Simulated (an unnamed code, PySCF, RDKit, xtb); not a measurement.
# Isomers of WNH3O3, a sample narrowed down, part 2 of 2

A sample of isomers of WNH3O3 is drawn. Aim: find which of them has the lowest free energy at 298.15 K, then its properties. The sample is small against all isomers, and the most stable one of this formula need not be in it. One structure proposed beforehand is put among the starts (marked given), to see whether the search confirms or beats it.

xtb, the unnamed code and PySCF; isolated molecules.

## Step 11: c932 at MP2/def2-TZVPP

input.yaml reads:

```yaml
crystal:
  periodic: [false, false, false]
  atoms:
    - symbol: "N"
      position_ang: [0.103576, 1.459550, -0.233157]
    - symbol: O
      position_ang: [1.615677, -0.942712, 0.558831]
    - symbol: O
      position_ang: [0.205076, -0.978981, -1.874458]
    - symbol: O
      position_ang: [-1.324179, -1.234374, 0.619071]
    - symbol: W
      position_ang: [0.180376, -0.477224, -0.241959]
    - symbol: H
      position_ang: [0.562897, 2.044776, 0.459211]
    - symbol: H
      position_ang: [-0.244768, 2.017171, -1.008202]
    - symbol: H
      position_ang: [-1.353237, -1.701132, 1.460276]
basis:
  gaussian:
    orbitals: def2-TZVPP
correlation:
  method: mp2
  frozen_orbitals: {O: 1, H: 0, W: 0, "N": 1}
```

The run is started by

```sh
$ dft run input.yaml --threads 2 --pin off --max-ram 5220MiB --events-out events.jsonl --progress --plain --runs-dir runs
```

The program printed:

```text
Warning: RAYON_NUM_THREADS=2 ignored (pool sized by the plan → 2); use --threads N
Functional definition: HF
  name "HF"
  exchange = exact_x
  correlation = 0
1427 factors; integrals over basis functions are off by at most 8.0e-4 eV
mean field evaluation 1: about -9441.7863 eV, gradient 8.5e1 eV
mean field evaluation 2: about -9442.0460 eV, gradient 8.5e1 eV
mean field evaluation 4: about -9454.3450 eV, gradient 1.2e1 eV
mean field evaluation 8: about -9454.6778 eV, gradient 1.2e0 eV
mean field evaluation 16: about -9454.6816 eV, gradient 4.8e-6 eV
mean field -9454.68163293 eV, -347.4531413969 hartree, gradient 4.8e-6 eV, S^2 0.000000; 0 other end points of the search recorded, 0 dependent functions left out
4 core orbitals not correlated: weight in the atoms' cores, before any rotation towards them, 1.000 or more for the frozen orbitals, at most 0.000 for the correlated occupied ones
reference -9454.68163293 eV, -347.4531413969 hartree; 20, 20 occupied and 198, 198 virtual orbitals, 1427 factors
second order -39.49425300 eV of doubles, -0.00000000 eV of singles
Total energy: -9494.17588593 eV, -348.9045284245 hartree
```

Wall time 4.5 s (2 threads of Arm Neoverse V2, shared host).

## Step 12: c864 at CCSD(T)/def2-SVP

input.yaml reads:

```yaml
crystal:
  periodic: [false, false, false]
  atoms:
    - {symbol: N, position_ang: [-0.866971, -0.837843, 0.839519]}
    - {symbol: O, position_ang: [1.874198, 0.148444, 0.322244]}
    - {symbol: O, position_ang: [0.218687, -1.101172, -1.752861]}
    - {symbol: O, position_ang: [-0.654766, 1.560426, -0.880256]}
    - {symbol: W, position_ang: [0.135043, -0.085243, -0.384106]}
    - {symbol: H, position_ang: [2.162302, -0.029861, 1.222770]}
    - {symbol: H, position_ang: [-1.427710, 1.974531, -0.484250]}
    - {symbol: H, position_ang: [-1.440792, -1.629282, 1.116951]}
basis:
  gaussian: {orbitals: def2-SVP}
correlation: {method: ccsd_t, frozen_orbitals: {O: 1, H: 0, W: 0, "N": 1}}
```

The run is started by

```sh
$ dft run input.yaml --threads 2 --pin off --max-ram 5220MiB --events-out events.jsonl --progress --plain --runs-dir runs
```

The program printed, cut to the lines that bear on the results:

```text
Warning: RAYON_NUM_THREADS=2 ignored (pool sized by the plan → 2); use --threads N
Functional definition: HF
  name "HF"
[...]
1000 factors; integrals over basis functions are off by at most 8.1e-4 eV
[...]
mean field -9443.43909426 eV, -347.0399857212 hartree, gradient 2.3e-6 eV, S^2 0.000000; 0 other end points of the search recorded, 0 dependent functions left out
4 core orbitals not correlated: weight in the atoms' cores, before any rotation towards them, 1.000 or more for the frozen orbitals, at most 0.000 for the correlated occupied ones
reference -9443.43909426 eV, -347.0399857212 hartree; 20, 20 occupied and 79, 79 virtual orbitals, 1000 factors
second order -30.62852943 eV of doubles, -0.00000000 eV of singles
cycle   1  -27.55675791 eV  change     3.1e0 eV  update   2.7e-1
[...]
cycle  12  -29.34588089 eV  change    4.0e-5 eV  update   1.3e-5
perturbative correction -1.33939021 eV, -0.0492216824 hartree
Total energy: -9474.12436537 eV, -348.1676486351 hartree
```

Wall time 16 s (2 threads of Arm Neoverse V2, shared host); peak memory 0.56 GiB.

## Step 13: Free energies and the winner

Energies in kcal/mol from c932; G adds the thermal terms to the CCSD(T)/def2-SVP + MP2/def2-TZVPP - MP2/def2-SVP energy. The columns left of the relaxed level are at the tight-binding geometries.

```
label                    SMILES     spin  r2SCAN-D4/def2-SVP  PBE0-D4/def2-SVP  HF/def2-SVP  MP2/def2-SVP  CCSD(T)/def2-SVP + MP2/def2-TZVPP - MP2/def2-SVP     G  share at equilibrium     T1
 c932  [NH2][W](=[O])(=[O])[OH]  singlet                 0.0               0.0          0.0           0.0                                               0.0   0.0               100.0 %  0.022
 c864  [NH][W]([O])([OH])[OH] ‡  singlet                16.8              13.0          9.9          15.3                                              11.9  11.9               < 0.1 %  0.021
c864t  [NH][W]([O])([OH])[OH] ‡  triplet               112.6              80.1         47.6         104.8                                              85.3  82.4               < 0.1 %  0.027
```

‡ marks the bonded skeleton alone, with all bonds drawn single: no Lewis structure was assigned that passes a check against the bond lengths.

Lowest found: c932, `[NH2][W](=[O])(=[O])[OH]`, a singlet of point group C1. Bond lengths: N1–W5 1.938 Å, O2–W5 1.708 Å, O3–W5 1.708 Å, O4–W5 1.892 Å, N1–H6 1.016 Å, N1–H7 1.016 Å, O4–H8 0.962 Å. Angles: N1–W5–O2 107.7°, N1–W5–O3 107.4°, N1–W5–O4 111.5°, O2–W5–O3 110.8°, O2–W5–O4 110.2°, O3–W5–O4 109.2°, W5–N1–H6 124.1°, W5–N1–H7 123.9°, W5–O4–H8 128.0°, H6–N1–H7 111.0°.

```xyz
8

N     0.1036    1.4595   -0.2332
O     1.6157   -0.9427    0.5588
O     0.2051   -0.9790   -1.8745
O    -1.3242   -1.2344    0.6191
W     0.1804   -0.4772   -0.2420
H     0.5629    2.0448    0.4592
H    -0.2448    2.0172   -1.0082
H    -1.3532   -1.7011    1.4603
```

## Step 14: Density, orbitals and dipole (PBE0/def2-TZVPD)

input.yaml reads:

```yaml
crystal:
  periodic: [false, false, false]
  atoms:
    - {symbol: N, position_ang: [0.103576, 1.459550, -0.233157]}
    - {symbol: O, position_ang: [1.615677, -0.942712, 0.558831]}
    - {symbol: O, position_ang: [0.205076, -0.978981, -1.874458]}
    - {symbol: O, position_ang: [-1.324179, -1.234374, 0.619071]}
    - {symbol: W, position_ang: [0.180376, -0.477224, -0.241959]}
    - {symbol: H, position_ang: [0.562897, 2.044776, 0.459211]}
    - {symbol: H, position_ang: [-0.244768, 2.017171, -1.008202]}
    - {symbol: H, position_ang: [-1.353237, -1.701132, 1.460276]}
basis:
  gaussian:
    orbitals: def2-TZVPD
output:
  forces: true
  orbitals: {seedname: orbitals}
magnetization:
  spin_polarized: false
hamiltonian:
  xc: pbe0
```

The run is started by

```sh
$ dft run input.yaml --threads 2 --pin off --max-ram 5220MiB --events-out events.jsonl --progress --plain --runs-dir runs
```

The program printed, cut to the lines that bear on the results:

```text
Warning: RAYON_NUM_THREADS=2 ignored (pool sized by the plan → 2); use --threads N
Functional definition: PBE0
  name "PBE0"
[...]
1300 factors; their error is unknown
[...]
mean field -9505.80202181 eV, -349.3317810376 hartree, gradient 3.5e-5 eV, S^2 0.000000; 0 other end points of the search recorded, 0 dependent functions left out
[...]
reference -9505.80207146 eV, -349.3317828622 hartree; 24, 24 occupied and 203, 203 virtual orbitals, 1300 factors
Total energy: -9505.80207146 eV, -349.3317828622 hartree
Atom 0 at     0.103576     1.459550    -0.233157 Å, force    -0.022496     0.390998     0.006462 eV/Å
Atom 1 at     1.615677    -0.942712     0.558831 Å, force    -0.041259     0.011078    -0.004275 eV/Å
Atom 2 at     0.205076    -0.978981    -1.874458 Å, force    -0.047276    -0.019581    -0.003181 eV/Å
Atom 3 at    -1.324179    -1.234374     0.619071 Å, force    -0.068020    -0.058658     0.073597 eV/Å
Atom 4 at     0.180376    -0.477224    -0.241959 Å, force     0.100545    -0.031251     0.082966 eV/Å
Atom 5 at     0.562897     2.044776     0.459211 Å, force    -0.121457    -0.205876    -0.204717 eV/Å
Atom 6 at    -0.244768     2.017171    -1.008202 Å, force     0.109287    -0.200006     0.218270 eV/Å
Atom 7 at    -1.353237    -1.701132     1.460276 Å, force     0.090676     0.113295    -0.169123 eV/Å
Dipole moment:    -0.371387     0.566001     0.485231 e Å
```

Wall time 7.5 s (2 threads of Arm Neoverse V2, shared host); peak memory 0.61 GiB.

## Step 15: Frequencies after a tight-binding relaxation (GFN2-xTB)

start.xyz reads:

```xyz
8
c932
N      0.103576     1.459550    -0.233157
O      1.615677    -0.942712     0.558831
O      0.205076    -0.978981    -1.874458
O     -1.324179    -1.234374     0.619071
W      0.180376    -0.477224    -0.241959
H      0.562897     2.044776     0.459211
H     -0.244768     2.017171    -1.008202
H     -1.353237    -1.701132     1.460276
```

The run is started by

```sh
$ xtb start.xyz --gfn 2 --ohess tight
```

The program printed, cut to the lines that bear on the results:

```text
* xtb version 6.7.1
[...]
          :  # basis functions                  29          :
[...]
          :  # electrons                        32          :
[...]
          :  Hamiltonian                  GFN2-xTB          :
[...]
          :  net charge                          0          :
          :  unpaired electrons                  0          :
[...]
   *** convergence criteria satisfied after 24 iterations ***
[...]
   *** GEOMETRY OPTIMIZATION CONVERGED AFTER 19 ITERATIONS ***
[...]
   *** convergence criteria satisfied after 3 iterations ***
[...]
         ::                     SUMMARY                     ::
         :::::::::::::::::::::::::::::::::::::::::::::::::::::
         :: total energy             -19.141453065882 Eh    ::
         :: gradient norm              0.000246251266 Eh/a0 ::
         :: HOMO-LUMO gap              4.492404172852 eV    ::
         ::.................................................::
         :: SCC energy               -19.241408929904 Eh    ::
         :: -> isotropic ES            0.007731994274 Eh    ::
         :: -> anisotropic ES          0.007888267831 Eh    ::
         :: -> anisotropic XC          0.001177431018 Eh    ::
         :: -> dispersion             -0.004724109875 Eh    ::
         :: repulsion energy           0.099955864021 Eh    ::
         :: add. restraining           0.000000000000 Eh    ::
         :: total charge               0.000000000000 e     ::
         :::::::::::::::::::::::::::::::::::::::::::::::::::::
[...]
        16        2.0000           -0.3969214             -10.8008 (HOMO)
        17                         -0.2318286              -6.3084 (LUMO)
[...]
     #   Z          covCN         q      C6AA      α(0)
     1   7          2.595    -0.411    30.684     8.227
     2   8          0.830    -0.530    24.484     6.633
     3   8          0.830    -0.530    24.484     6.633
     4   8          1.632    -0.470    22.278     6.371
     5  74          3.364     1.178   379.184    42.948
     6   1          0.860     0.211     1.052     1.607
     7   1          0.860     0.211     1.052     1.607
     8   1          0.805     0.342     0.607     1.224
[...]
          | TOTAL ENERGY              -19.141453065895 Eh   |
          | TOTAL ENTHALPY            -19.093658410679 Eh   |
          | TOTAL FREE ENERGY         -19.135211970752 Eh   |
          | GRADIENT NORM               0.000246227918 Eh/α |
[...]
```

## Step 16: Electronic excitations (TD-CAM-B3LYP/def2-SVPD)

An in-house driver calls PySCF's response routines at TD-CAM-B3LYP/def2-SVPD; it has no typed input.

The program printed:

```text
coarse grid: 37016 points
cycle   1  E = -348.6613419054  dE = -1.236e+01  |g| = 1.595e+00  |ddm| = 7.736e+00
cycle   2  E = -346.2435880834  dE =  2.418e+00  |g| = 3.901e+00  |ddm| = 3.947e+00
cycle   3  E = -349.0983795141  dE = -2.855e+00  |g| = 5.461e-01  |ddm| = 2.935e+00
cycle   4  E = -349.1505165947  dE = -5.214e-02  |g| = 2.130e-01  |ddm| = 5.851e-01
cycle   5  E = -349.1579568658  dE = -7.440e-03  |g| = 6.451e-02  |ddm| = 1.809e-01
cycle   6  E = -349.1587925433  dE = -8.357e-04  |g| = 1.832e-02  |ddm| = 6.355e-02
cycle   7  E = -349.1588452376  dE = -5.269e-05  |g| = 8.894e-03  |ddm| = 1.694e-02
cycle   8  E = -349.1588607188  dE = -1.548e-05  |g| = 2.367e-03  |ddm| = 7.836e-03
cycle   9  E = -349.1588619920  dE = -1.273e-06  |g| = 7.470e-04  |ddm| = 2.651e-03
final grid: 76328 points
cycle  10  E = -349.1588537717  dE =  1.001e-08  |g| = 1.054e-03  |ddm| = 2.105e-03
cycle  11  E = -349.1588533803  dE =  3.914e-07  |g| = 1.765e-03  |ddm| = 2.194e-03
cycle  12  E = -349.1588539955  dE = -6.151e-07  |g| = 3.096e-04  |ddm| = 1.349e-03
cycle  13  E = -349.1588540141  dE = -1.862e-08  |g| = 3.282e-05  |ddm| = 2.273e-04
cycle  14  E = -349.1588540149  dE = -8.524e-10  |g| = 1.673e-05  |ddm| = 8.573e-05
converged SCF energy = -349.1588540149

Static polarisability (au): isotropic 56.823, principal 52.899 57.020 60.550

Singlet excitations
state   eV       nm        f      main configurations
  1   5.2846    234.6   0.00062   H-1->L 0.93
  2   5.5488    223.4   0.00137   H->L 0.85
  3   5.9560    208.2   0.00521   H-1->L+1 0.68, H-2->L 0.20
  4   6.1605    201.3   0.07483   H->L+1 0.71
  5   6.3284    195.9   0.01294   H-2->L 0.51, H-3->L 0.18, H-1->L+1 0.10
  6   6.5747    188.6   0.00530   H-2->L+1 0.73, H-3->L 0.09
  7   6.8153    181.9   0.00780   H-3->L 0.31, H-1->L+3 0.18, H-2->L 0.11
  8   6.8495    181.0   0.00337   H-1->L+3 0.40, H-3->L 0.17, H-1->L+5 0.11

Triplet excitations (Tamm-Dancoff, eV): 4.9261 5.0974 5.1687
```

The roots found:

```
excited state  energy (eV)  strength
            1        5.285    0.0006
            2        5.549    0.0014
            3        5.956    0.0052
            4        6.160    0.0748
            5        6.328    0.0129
            6        6.575    0.0053
            7        6.815    0.0078
            8        6.849    0.0034
```

## Step 17: The cation at the same geometry (PBE0/def2-TZVPD)

Edit input.yaml of step 14 so:

```diff
@@ -14,8 +14,7 @@
     orbitals: def2-TZVPD
-output:
-  forces: true
-  orbitals: {seedname: orbitals}
-magnetization:
-  spin_polarized: false
 hamiltonian:
   xc: pbe0
+magnetization:
+  spin_polarized: true
+  initial_magnetization: 1
+total_charge: 1
```

The run is started by

```sh
$ dft run input.yaml --threads 2 --pin off --max-ram 5220MiB --events-out events.jsonl --progress --plain --runs-dir runs
```

The program printed:

```text
Warning: RAYON_NUM_THREADS=2 ignored (pool sized by the plan → 2); use --threads N
Functional definition: PBE0
  name "PBE0"
  parameter a = 0.25
  parameter kappa = 0.804
  parameter beta = 0.06672455060314922
  exchange = (1 - a)*pbe_x(kappa = kappa, mu = beta*pi^2/3) + a*exact_x
  correlation = pbe_c(beta = beta)
1300 factors; their error is unknown
mean field evaluation 1: about -9466.3977 eV, gradient 9.4e1 eV
mean field evaluation 2: about -9188.7550 eV, gradient 2.5e2 eV
mean field evaluation 4: about -9485.4032 eV, gradient 5.0e1 eV
mean field evaluation 8: about -9495.1029 eV, gradient 3.2e0 eV
mean field evaluation 16: about -9495.1804 eV, gradient 2.8e-1 eV
mean field evaluation 32: about -9495.2236 eV, gradient 1.8e-5 eV
mean field -9495.22363378 eV, -348.9430324478 hartree, gradient 5.1e-6 eV, S^2 0.773866; 5 other end points of the search recorded, 0 dependent functions left out
reference -9495.22367960 eV, -348.9430341317 hartree; 24, 23 occupied and 203, 204 virtual orbitals, 1300 factors
Total energy: -9495.22367960 eV, -348.9430341317 hartree
```

Run time: 36 s. Hardware: 2 threads of Arm Neoverse V2, shared host; peak memory 1 GiB.

Difference from the parent: 10.58 eV.

## Step 18: The anion at the same geometry (PBE0/def2-TZVPD)

input.yaml reads:

```yaml
basis:
  gaussian:
    orbitals: def2-TZVPD
crystal:
  periodic: [false, false, false]
  atoms:
    - symbol: "N"
      position_ang: [0.103576, 1.459550, -0.233157]
    - symbol: O
      position_ang: [1.615677, -0.942712, 0.558831]
    - symbol: O
      position_ang: [0.205076, -0.978981, -1.874458]
    - symbol: O
      position_ang: [-1.324179, -1.234374, 0.619071]
    - symbol: W
      position_ang: [0.180376, -0.477224, -0.241959]
    - symbol: H
      position_ang: [0.562897, 2.044776, 0.459211]
    - symbol: H
      position_ang: [-0.244768, 2.017171, -1.008202]
    - symbol: H
      position_ang: [-1.353237, -1.701132, 1.460276]
total_charge: -1
magnetization:
  spin_polarized: true
  initial_magnetization: 1
hamiltonian:
  xc: pbe0
scf:
  lower_state_search: "off"
```

The run is started by

```sh
$ dft run input.yaml --threads 2 --pin off --max-ram 5220MiB --events-out events.jsonl --progress --plain --runs-dir runs
```

The program printed, cut to the lines that bear on the results:

```text
Warning: RAYON_NUM_THREADS=2 ignored (pool sized by the plan → 2); use --threads N
Functional definition: PBE0
  name "PBE0"
[...]
1300 factors; their error is unknown
[...]
mean field -9505.48249750 eV, -349.3200387358 hartree, gradient 5.6e-6 eV, S^2 0.751459; 0 other end points of the search recorded, 0 dependent functions left out
reference -9505.48254251 eV, -349.3200403897 hartree; 25, 24 occupied and 202, 203 virtual orbitals, 1300 factors
Total energy: -9505.48254251 eV, -349.3200403897 hartree
Checks for a lower state left out: stability, starts, cluster_reference, orbital_swaps, neighbouring_geometries, increment
```

Run time: 11 s. Hardware: 2 threads of Arm Neoverse V2, shared host; peak memory 0.67 GiB.

Parent less the species with the added electron: -0.32 eV. The extra electron isn't bound at this geometry, so the number measures the basis, not the molecule.

## Step 19: The triplet at the same geometry (PBE0/def2-TZVPD)

input.yaml reads:

```yaml
crystal:
  periodic: [false, false, false]
  atoms:
    - {symbol: "N", position_ang: [0.103576, 1.459550, -0.233157]}
    - {symbol: O, position_ang: [1.615677, -0.942712, 0.558831]}
    - {symbol: O, position_ang: [0.205076, -0.978981, -1.874458]}
    - {symbol: O, position_ang: [-1.324179, -1.234374, 0.619071]}
    - {symbol: W, position_ang: [0.180376, -0.477224, -0.241959]}
    - {symbol: H, position_ang: [0.562897, 2.044776, 0.459211]}
    - {symbol: H, position_ang: [-0.244768, 2.017171, -1.008202]}
    - {symbol: H, position_ang: [-1.353237, -1.701132, 1.460276]}
basis:
  gaussian:
    orbitals: def2-TZVPD
magnetization:
  spin_polarized: true
  initial_magnetization: 2
hamiltonian:
  xc: {name: PBE0}
```

The run is started by

```sh
$ dft run input.yaml --threads 2 --pin off --max-ram 5220MiB --events-out events.jsonl --progress --plain --runs-dir runs
```

The program printed:

```text
Warning: RAYON_NUM_THREADS=2 ignored (pool sized by the plan → 2); use --threads N
Functional definition: PBE0
  name "PBE0"
  parameter a = 0.25
  parameter kappa = 0.804
  parameter beta = 0.06672455060314922
  exchange = (1 - a)*pbe_x(kappa = kappa, mu = beta*pi^2/3) + a*exact_x
  correlation = pbe_c(beta = beta)
1300 factors; their error is unknown
mean field evaluation 1: about -9482.9486 eV, gradient 7.3e1 eV
mean field evaluation 2: about -9316.3496 eV, gradient 2.0e2 eV
mean field evaluation 4: about -9494.3756 eV, gradient 4.1e1 eV
mean field evaluation 8: about -9500.8864 eV, gradient 4.7e0 eV
mean field evaluation 16: about -9501.0388 eV, gradient 1.9e-1 eV
mean field evaluation 32: about -9501.0807 eV, gradient 1.2e-3 eV
mean field evaluation 64: about -9500.8584 eV, gradient 1.3e0 eV
mean field -9501.08070030 eV, -349.1582756723 hartree, gradient 1.2e-5 eV, S^2 2.036435; 6 other end points of the search recorded, 0 dependent functions left out
reference -9501.08075289 eV, -349.1582776048 hartree; 25, 23 occupied and 202, 204 virtual orbitals, 1300 factors
Total energy: -9501.08075289 eV, -349.1582776048 hartree
```

It took 39 s on 2 threads of Arm Neoverse V2, shared host; peak memory 1 GiB.

It lies 4.72 eV above the singlet.

## Step 20: Outcome

This closing draws on all 2 parts.

| quantity | value |
| --- | --- |
| lowest structure found | [NH2][W](=[O])(=[O])[OH], singlet, C1 |
| next finalist | [NH][W]([O])([OH])[OH] ‡, singlet, 11.9 kcal/mol higher in G |
| share at equilibrium, among the finalists | 100.0 % |
| funnel | 10 starts, 4 minima at GFN2-xTB, 6 screening runs, 3 relaxed, 3 ranked |
| harmonic wavenumbers, lowest and highest (PBE0-D4/def2-SVP) | 156 and 3931 cm⁻¹ |
| rotational constants, same geometry | 0.125, 0.1093, 0.1061 cm⁻¹ |
| dipole moment (PBE0/def2-TZVPD) | 4.00 D |
| HOMO energy (PBE0/def2-TZVPD) | -8.55 eV |
| LUMO energy (PBE0/def2-TZVPD) | -1.45 eV |
| HOMO–LUMO gap (PBE0/def2-TZVPD) | 7.11 eV |
| lowest excitation (TD-CAM-B3LYP/def2-SVPD) | 5.28 eV (f = 0.001) |
| strongest of the states computed, same level | 6.16 eV (f = 0.075) |
| lowest triplet excitation, same level, Tamm-Dancoff | 4.93 eV |
| vertical ionisation energy | 10.58 eV |
| vertical electron affinity | -0.32 eV (unbound: the value depends on the basis) |
| vertical triplet less singlet | +4.72 eV |

What this shows: `[NH2][W](=[O])(=[O])[OH]` comes out lowest. The margin of 11.9 kcal/mol over the next finalist is beyond the usual error of the last level; it says nothing of structures that weren't ranked. r2SCAN-D4/def2-SVP, PBE0-D4/def2-SVP, HF/def2-SVP and MP2/def2-SVP already put its bonding pattern lowest among the structures in one piece. A large T1 diagnostic among the finalists warns that one reference determinant may not suffice. It concerns: the winner; the finalist [NH][W]([O])([OH])[OH] ‡ (singlet). Spin-orbit coupling, which matters for elements this heavy, is left out. The structure proposed beforehand is the winner. The search is not exhaustive (a finite list of starts, one conformer a finalist), so a lower isomer can't be ruled out. Only 1 drawn pattern was tried, so whole families of isomers are missing, and the result ranks this sample alone. The lowest isomer need not be the one that is made and kept in a bottle, which depends on barriers.

‡ marks the bonded skeleton alone, with all bonds drawn single: no Lewis structure was assigned that passes a check against the bond lengths.
